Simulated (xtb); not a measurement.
# GFN2-xTB run of C2H7BN (SMILES CB(C)[NH])

What is the energy change on altering one bond length of C2H7BN at GFN2-xTB? 

The calculation is run with xtb 6.7.1.

8 further runs of the same task are left out: 8 set aside as unsound or not needed.

## Step 1: The system as given

C2H7BN: 11 atoms, total charge 0, spin state doublet. SMILES: `CB(C)[NH]`. The coordinates come from a GFN2-xTB relaxation.

Bond lengths: C1–B2 1.639 Å, B2–C3 1.610 Å, B2–N4 1.307 Å, C1–H5 1.083 Å, C1–H6 1.084 Å, C1–H7 1.084 Å, C3–H8 1.086 Å, C3–H9 1.084 Å, C3–H10 1.086 Å, N4–H11 0.995 Å. Some angles: C1–B2–C3 113.0°, C1–B2–N4 121.8°, C3–B2–N4 125.2°, B2–C1–H5 111.6°, B2–C1–H6 108.7°, B2–C1–H7 108.6°, B2–C3–H8 110.4°, B2–C3–H9 110.6°, B2–C3–H10 110.5°, B2–N4–H11 149.6°.

## Step 2: Energy and gradient at GFN2-xTB

input.xyz reads:

```xyz
11
start
C     -0.554350     1.162510    -0.504900
B     -0.125600    -0.390830    -0.203380
C      0.912590    -0.529840     1.019240
N     -0.599970    -1.385580    -0.906680
H     -1.263320     1.229210    -1.321470
H     -0.997970     1.580270     0.391940
H      0.337960     1.724890    -0.756540
H      0.471470    -0.147890     1.935140
H      1.184510    -1.568390     1.172320
H      1.815070     0.040070     0.819300
H     -1.180390    -1.714430    -1.644960
```

Command:

```console
$ xtb --gfn 2 --json -u 1 --grad -- input.xyz > xtb.out
```

Standard output:

```text
* xtb version 6.7.1
[...]
          :  # basis functions                  23          :
[...]
          :  # electrons                        23          :
[...]
          :  Hamiltonian                  GFN2-xTB          :
[...]
          :  net charge                          0          :
          :  unpaired electrons                  1          :
[...]
   *** convergence criteria satisfied after 12 iterations ***
[...]
         ::                     SUMMARY                     ::
         :::::::::::::::::::::::::::::::::::::::::::::::::::::
         :: total energy             -11.939130513530 Eh    ::
         :: gradient norm              0.000377371100 Eh/a0 ::
         :: HOMO-LUMO gap              5.674888611458 eV    ::
         ::.................................................::
         :: SCC energy               -12.125085544495 Eh    ::
         :: -> isotropic ES            0.034868846310 Eh    ::
         :: -> anisotropic ES          0.004842018079 Eh    ::
         :: -> anisotropic XC          0.011564031987 Eh    ::
         :: -> dispersion             -0.004309962791 Eh    ::
         :: repulsion energy           0.185955030965 Eh    ::
         :: add. restraining           0.000000000000 Eh    ::
         :: total charge              -0.000000000000 e     ::
         :::::::::::::::::::::::::::::::::::::::::::::::::::::
[...]
        12        1.0000           -0.3467481              -9.4355 (HOMO)
        13                         -0.1381998              -3.7606 (LUMO)
[...]
     #   Z          covCN         q      C6AA      α(0)
     1   6 C        3.664    -0.153    23.756     6.991
     2   5 B        2.624     0.262    17.875     7.149
     3   6 C        3.670    -0.165    23.987     7.021
     4   7 N        1.702    -0.344    29.637     8.048
     5   1 H        0.925     0.037     2.491     2.468
     6   1 H        0.925     0.047     2.355     2.400
     7   1 H        0.925     0.047     2.356     2.400
     8   1 H        0.925     0.037     2.486     2.466
     9   1 H        0.925     0.039     2.455     2.450
    10   1 H        0.925     0.037     2.489     2.467
    11   1 H        0.861     0.155     1.368     1.832
[...]
     #   Z sym  total        # sym  WBO       # sym  WBO       # sym  WBO
 ---------------------------------------------------------------------------
     1   6 C    3.937 --     5 H    0.990     6 H    0.977     7 H    0.977
                             2 B    0.778     4 N    0.170
     2   5 B    3.516 --     4 N    1.812     3 C    0.878     1 C    0.778
     3   6 C    3.971 --     9 H    0.983    10 H    0.979     8 H    0.978
                             2 B    0.878     4 N    0.101
     4   7 N    3.092 --     2 B    1.812    11 H    0.957     1 C    0.170
                             3 C    0.101
     5   1 H    0.999 --     1 C    0.990
     6   1 H    0.998 --     1 C    0.977
     7   1 H    0.998 --     1 C    0.977
     8   1 H    0.999 --     3 C    0.978
     9   1 H    0.998 --     3 C    0.983
    10   1 H    0.999 --     3 C    0.979
[...]
molecular dipole:
                 x           y           z       tot (Debye)
 q only:       -0.041       0.290      -0.009
   full:       -0.063       0.467      -0.011       1.197
molecular quadrupole (traceless):
[...]
          | TOTAL ENERGY              -11.939130513530 Eh   |
          | GRADIENT NORM               0.000377371100 Eh/α |
          | HOMO-LUMO GAP               5.674888611458 eV   |
           -------------------------------------------------
[...]
```

Standard error:

```text
normal termination of xtb
```

It took 0.03 s on 1 thread of Intel Xeon 6975P-C (Granite Rapids), shared host.

## Step 3: The distorted shape, same level

.CHRG reads:

```
0
```

.UHF reads:

```
1
```

struc.xyz reads:

```xyz
11

C     -1.005594     0.877552    -0.404929
B     -0.576844    -0.675788    -0.103409
C      0.461346    -0.814798     1.119211
N     -1.051214    -1.670538    -0.806709
H     -1.714564     0.944252    -1.221499
H     -1.449214     1.295312     0.491911
H     -0.113284     1.439932    -0.656569
H      0.020226    -0.432848     2.035111
H      0.733266    -1.853348     1.272291
H      1.815070     0.040070     0.819300
H     -1.631634    -1.999388    -1.544989
```

Command:

```console
$ xtb struc.xyz --grad --json --gfn 2 > out.txt 2> xtb.err
```

Standard output, cut to the lines that bear on the results:

```text
* xtb version 6.7.1
[...]
          :  # basis functions                  23          :
[...]
          :  # electrons                        23          :
[...]
          :  Hamiltonian                  GFN2-xTB          :
[...]
          :  net charge                          0          :
          :  unpaired electrons                  1          :
[...]
   *** convergence criteria satisfied after 12 iterations ***
[...]
         ::                     SUMMARY                     ::
         :::::::::::::::::::::::::::::::::::::::::::::::::::::
         :: total energy             -11.871040721257 Eh    ::
         :: gradient norm              0.100720631726 Eh/a0 ::
         :: HOMO-LUMO gap              3.805613675061 eV    ::
         ::.................................................::
         :: SCC energy               -12.039554097657 Eh    ::
         :: -> isotropic ES            0.033536588092 Eh    ::
         :: -> anisotropic ES          0.005806532169 Eh    ::
         :: -> anisotropic XC          0.013639336266 Eh    ::
         :: -> dispersion             -0.004895959037 Eh    ::
         :: repulsion energy           0.168513376401 Eh    ::
         :: add. restraining           0.000000000000 Eh    ::
         :: total charge              -0.000000000000 e     ::
         :::::::::::::::::::::::::::::::::::::::::::::::::::::
[...]
        12        1.0000           -0.3513909              -9.5618 (HOMO)
        13                         -0.2115372              -5.7562 (LUMO)
[...]
molecular dipole:
                 x           y           z       tot (Debye)
 q only:       -0.314       0.172      -0.018
   full:       -0.338       0.330       0.010       1.201
molecular quadrupole (traceless):
[...]
          | TOTAL ENERGY              -11.871040721257 Eh   |
          | GRADIENT NORM               0.100720631726 Eh/α |
          | HOMO-LUMO GAP               3.805613675061 eV   |
           -------------------------------------------------
[...]
```

Standard error:

```text
normal termination of xtb
```

Run time: 0.034 s. Hardware: 1 thread of Intel Xeon 6975P-C (Granite Rapids), shared host.

## Step 4: Outcome

Level: GFN2-xTB.

| quantity | value |
| --- | --- |
| first shape: total energy | -11.93913 Eh |
| first shape: dipole moment | 1.20 D |
| first shape: HOMO energy (partly filled) | -9.44 eV |
| first shape: LUMO energy | -3.76 eV |
| first shape: dispersion energy | -11.32 kJ/mol |
| first shape: largest force on an atom | 0.012 eV/Å |
| first shape: mean polarisability (D4 model) | 45.7 bohr³ |
| distorted shape: total energy | -11.87104 Eh |
| distorted shape: dipole moment | 1.20 D |
| distorted shape: HOMO energy (partly filled) | -9.56 eV |
| distorted shape: LUMO energy | -5.76 eV |
| distorted shape: dispersion energy | -12.85 kJ/mol |
| distorted shape: largest force on an atom | 4.270 eV/Å |
| distorted shape: mean polarisability (D4 model) | 51.0 bohr³ |
| energy change with the C3–H10 bond stretched from 1.086 to 1.629 Å | 1.853 eV |

In words: With the C3–H10 bond stretched from 1.086 to 1.629 Å the energy rises by 1.85 eV (43 kcal/mol). Mulliken charges (distorted shape) run from -0.34 on N4 to +0.26 on B2.
